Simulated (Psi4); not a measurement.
# SiHCl2OF (SMILES O[Si](F)(Cl)Cl) at BHLYP/def2-SVP

What is the vertical ionisation energy of SiHCl2OF at BHLYP/def2-SVP? 

The calculation is run with Psi4 1.11.

### 1 The structure to begin with

SiHCl2OF has 6 atoms, charge 0, and is taken as a singlet. SMILES: `O[Si](F)(Cl)Cl`. The coordinates come from a PBE0-D4/def2-TZVP relaxation. This is one conformer, not always the lowest.

Bond lengths: O1–Si2 1.612 Å, Si2–F3 1.579 Å, Si2–Cl4 2.026 Å, Si2–Cl5 2.011 Å, O1–H6 0.959 Å. Angles: O1–Si2–F3 111.1°, O1–Si2–Cl4 111.7°, O1–Si2–Cl5 107.8°, F3–Si2–Cl4 106.6°, F3–Si2–Cl5 108.3°, Cl4–Si2–Cl5 111.3°, Si2–O1–H6 118.9°.

### 2 The energy at BHLYP/def2-SVP

Input file cl2fhosi.json:

```json
{
 "schema_name": "qcschema_input",
 "schema_version": 1,
 "molecule": {
  "schema_name": "qcschema_molecule",
  "schema_version": 2,
  "symbols": ["O", "Si", "F", "Cl", "Cl", "H"],
  "geometry": [-0.95941395, 0.85736874, 2.12121757, 0.41479488, 0.02532233, -0.46751824, 2.9918144, -1.37326397, 0.08390384, -1.74100468, -2.40543238, -2.49368259, 1.16785075, 3.18210982, -2.44625047, -1.79448393, -0.40723598, 3.11521352],
  "molecular_charge": 0,
  "molecular_multiplicity": 1,
  "fix_symmetry": "c1"
 },
 "driver": "energy",
 "model": {
  "method": "bhhlyp",
  "basis": "def2-SVP"
 },
 "keywords": {
  "puream": true,
  "e_convergence": 1e-09,
  "d_convergence": 1e-08,
  "scf_type": "pk",
  "dft_radial_points": 99,
  "dft_spherical_points": 590,
  "scf_properties": ["DIPOLE", "LOWDIN_CHARGES", "MULLIKEN_CHARGES"]
 }
}
```

On the command line:

```bash
$ psi4 --qcschema cl2fhosi.json -n 1 --memory 2200MB
```

stdout:

```text
[...]
  Running in c1 symmetry.
[...]
  Nuclear repulsion =  382.547113833674928
[...]
  Multiplicity = 1
[...]
  Nalpha       = 33
  Nbeta        = 33
[...]
    Number of basis functions: 87
[...]
   @RKS iter   1: -1385.03912990116305   -1.64205e-01   7.24621e-03 DIIS/ADIIS
[...]
   @RKS iter  11: -1385.18487260857182   -1.13687e-12   5.98388e-09 DIIS
[...]
    Orbital Energies [Eh]
    ---------------------
    Doubly Occupied:
       1A   -102.783033     2A   -102.780560     3A    -67.275596
       4A    -25.320490     5A    -19.721752     6A     -9.899320
       7A     -9.897034     8A     -7.555221     9A     -7.553039
      10A     -7.550382    11A     -7.550225    12A     -7.547967
      13A     -7.547899    14A     -5.739767    15A     -4.008491
      16A     -4.008281    17A     -4.007385    18A     -1.352959
      19A     -1.169748    20A     -0.972443    21A     -0.949351
      22A     -0.684548    23A     -0.624918    24A     -0.568452
      25A     -0.567461    26A     -0.531270    27A     -0.493731
      28A     -0.462723    29A     -0.455729    30A     -0.426764
      31A     -0.410479    32A     -0.402374    33A     -0.393768
[...]
  @RKS Final Energy: -1385.18487260857182
   => Energetics <=
    Nuclear Repulsion Energy =            382.5471138336749277
    One-Electron Energy =               -2677.3660724169021705
    Two-Electron Energy =                 959.4919436356614142
    DFT Exchange-Correlation Energy =     -49.8578576610057382
    Empirical Dispersion Energy =           0.0000000000000000
    VV10 Nonlocal Energy =                  0.0000000000000000
    Total Energy =                      -1385.1848726085718226
[...]
 Multipole Moments:
 ------------------------------------------------------------------------------------
     Multipole            Electronic (a.u.)      Nuclear  (a.u.)        Total (a.u.)
 ------------------------------------------------------------------------------------
 L = 1.  Multiply by 2.5417464519 to convert [e a0] to [Debye]
 Dipole X            :          1.3764873           -1.8802317           -0.5037444
 Dipole Y            :         -0.5418457            0.2176149           -0.3242308
 Dipole Z            :         -2.3759497            2.8439366            0.4679869
 Magnitude           :                                                    0.7601946
[...]
  Mulliken Charges: (a.u.)
   Center  Symbol    Alpha    Beta     Spin     Total
       1     O     4.20275  4.20275  0.00000 -0.40550
       2    SI     6.48907  6.48907  0.00000  1.02187
       3     F     4.67362  4.67362  0.00000 -0.34725
       4    CL     8.62856  8.62856  0.00000 -0.25712
       5    CL     8.61446  8.61446  0.00000 -0.22893
       6     H     0.39153  0.39153  0.00000  0.21693
   Total alpha = 33.00000, Total beta = 33.00000, Total charge =  0.00000
  Lowdin Charges: (a.u.)
   Center  Symbol    Alpha    Beta     Spin     Total
[...]
```

The result, in JSON:

```text
{
 "driver": "energy",
 "model": {
  "method": "bhhlyp",
  "basis": "def2-SVP"
 },
 "success": true,
 "return_result": -1385.1848726085718,
 "properties": {
  "calcinfo_nbasis": 87,
  "calcinfo_nmo": 87,
  "calcinfo_nalpha": 33,
  "calcinfo_nbeta": 33,
  "calcinfo_natom": 6,
  "nuclear_repulsion_energy": 382.5471138336749,
  "return_energy": -1385.1848726085718,
  "scf_one_electron_energy": -2677.366072416902,
  "scf_two_electron_energy": 959.4919436356614,
  "scf_xc_energy": -49.85785766100574,
  "scf_dipole_moment": [-0.5037444071216786, -0.32423084376286304, 0.4679868691026492],
  "scf_total_energy": -1385.1848726085718,
  "scf_iterations": 11
 }
}
```

Wall time 6.6 s (1 thread of Intel Xeon 6975P-C (Granite Rapids), shared host); peak memory 0.93 GiB.

### 3 The doublet cation at the same level

Input file run.py:

```python
import psi4

psi4.set_memory('2200 MB')
psi4.set_num_threads(1)
psi4.set_output_file('psi4.out', False)

molecule = psi4.geometry("""
1 2
O
Si 1 1.612238
F 2 1.578788 1 111.13577
Cl 2 2.026229 3 106.64996 1 -121.91005
Cl 2 2.011415 3 108.32532 1 118.18838
H 1 0.959052 2 118.90033 3 -75.4793
units angstrom
symmetry c1
no_reorient
no_com
""")

psi4.set_options({
    'basis': 'def2-SVP',
    'reference': 'uks',
    'puream': True,
    'e_convergence': 1e-09,
    'd_convergence': 1e-08,
    'scf_type': 'pk',
    'dft_radial_points': 99,
    'dft_spherical_points': 590,
    'maxiter': 100,
})

result, w = psi4.energy("bhhlyp", return_wfn=True)
psi4.oeprop(w, "QUADRUPOLE", "MAYER_INDICES", "LOWDIN_CHARGES")
print(f'total energy {result:.8f} hartree = {result * 27.211386:.5f} eV')
for k, v in sorted(psi4.core.scalar_variables().items()):
    print(f'{k:45s} {v:18.10f}')
```

On the command line:

```bash
$ python run.py
```

psi4.out:

```text
[...]
  Running in c1 symmetry.
[...]
  Nuclear repulsion =  382.547139182596425
[...]
  Multiplicity = 2
[...]
  Nalpha       = 33
  Nbeta        = 32
[...]
    Number of basis functions: 87
[...]
   @UKS iter   1: -1384.58174072101087    2.93184e-01   7.27045e-03 ADIIS/DIIS
[...]
   @UKS iter  27: -1384.73947190881495   -1.18234e-11   8.30290e-09 DIIS
[...]
   @S^2 Observed:                7.612890270E-01
[...]
    Orbital Energies [Eh]
    ---------------------
    Alpha Occupied:
       1A   -103.091139     2A   -103.083967     3A    -67.503267
       4A    -25.520650     5A    -19.921099     6A    -10.204712
       7A    -10.197542     8A     -7.866553     9A     -7.858704
      10A     -7.856988    11A     -7.852048    12A     -7.850017
      13A     -7.845147    14A     -5.968566    15A     -4.237996
      16A     -4.236693    17A     -4.235399    18A     -1.550316
      19A     -1.366365    20A     -1.260713    21A     -1.240405
      22A     -0.895311    23A     -0.827209    24A     -0.792791
      25A     -0.784595    26A     -0.745749    27A     -0.727937
      28A     -0.719780    29A     -0.701637    30A     -0.687808
      31A     -0.677460    32A     -0.660824    33A     -0.638052
[...]
  @UKS Final Energy: -1384.73947190881495
   => Energetics <=
    Nuclear Repulsion Energy =            382.5471391825964247
    One-Electron Energy =               -2660.8245469148182565
    Two-Electron Energy =                 943.1836530396609533
    DFT Exchange-Correlation Energy =     -49.6457172162538996
    Empirical Dispersion Energy =           0.0000000000000000
    VV10 Nonlocal Energy =                  0.0000000000000000
    Total Energy =                      -1384.7394719088149486
  UHF NO Occupations:
  HONO-2 :   31  A 1.9995434
  HONO-1 :   32  A 1.9953413
[...]
 Multipole Moments:
 ------------------------------------------------------------------------------------
     Multipole            Electronic (a.u.)      Nuclear  (a.u.)        Total (a.u.)
 ------------------------------------------------------------------------------------
 L = 1.  Multiply by 2.5417464519 to convert [e a0] to [Debye]
 Dipole X            :         -0.3215855            0.7885578            0.4669723
 Dipole Y            :          0.7725566            0.0020398            0.7745964
 Dipole Z            :          3.1998801           -3.3239703           -0.1240903
 Magnitude           :                                                    0.9129409
 L = 2.  Multiply by 1.3450342976 to convert [e a0^2] to [Debye ang]
 Quadrupole XX       :       -362.2255378          339.1702279          -23.0553099
 Quadrupole XY       :          2.2969292           -3.1229902           -0.8260610
[...]
```

Standard output:

```text
total energy -1384.73947191 hartree = -37680.68028 eV
CURRENT ENERGY                                  -1384.7394719088
CURRENT REFERENCE ENERGY                        -1384.7394719088
DD SOLVATION ENERGY                                 0.0000000000
DFT FUNCTIONAL TOTAL ENERGY                     -1384.7394719088
DFT TOTAL ENERGY                                -1384.7394719088
DFT VV10 ENERGY                                     0.0000000000
DFT XC ENERGY                                     -49.6457172163
GRID ELECTRONS ALPHA                               32.9999997411
GRID ELECTRONS BETA                                31.9999996678
GRID ELECTRONS TOTAL                               64.9999994089
NUCLEAR REPULSION ENERGY                          382.5471391826
ONE-ELECTRON ENERGY                             -2660.8245469148
PCM POLARIZATION ENERGY                             0.0000000000
PE ENERGY                                           0.0000000000
SCF ITERATION ENERGY                            -1384.7394719088
SCF ITERATIONS                                     27.0000000000
SCF TOTAL ENERGY                                -1384.7394719088
TWO-ELECTRON ENERGY                               943.1836530397
XC GRID RADIAL POINTS                              99.0000000000
XC GRID SPHERICAL POINTS                          590.0000000000
XC GRID TOTAL POINTS                           329828.0000000000
```

Run time: 19 s. Hardware: 1 thread of Intel Xeon 6975P-C (Granite Rapids), shared host; peak memory 0.93 GiB.

### 4 Outcome

At BHLYP/def2-SVP:

| quantity | value |
| --- | --- |
| singlet SiHCl2OF: total energy | -1385.18487 Eh |
| singlet SiHCl2OF: dipole moment | 1.93 D |
| singlet SiHCl2OF: HOMO energy | -10.71 eV |
| singlet SiHCl2OF: LUMO energy | 1.58 eV |
| singlet SiHCl2OF: HOMO–LUMO gap | 12.30 eV |
| doublet cation: total energy | -1384.73947 Eh |
| doublet cation: HOMO energy (highest over α and β) | -16.97 eV |
| doublet cation: LUMO energy (lowest over α and β) | -13.52 eV |
| doublet cation: ⟨S²⟩ | 0.761 |
| vertical ionisation energy (to the doublet cation) | 12.120 eV |

In words: Removing an electron at fixed nuclei costs 12.12 eV (1169 kJ/mol). The negative HOMO energy of the first species, 10.71 eV, lies 1.40 eV below that difference. Mulliken charges (singlet SiHCl2OF) run from -0.41 on O1 to +1.02 on Si2. 
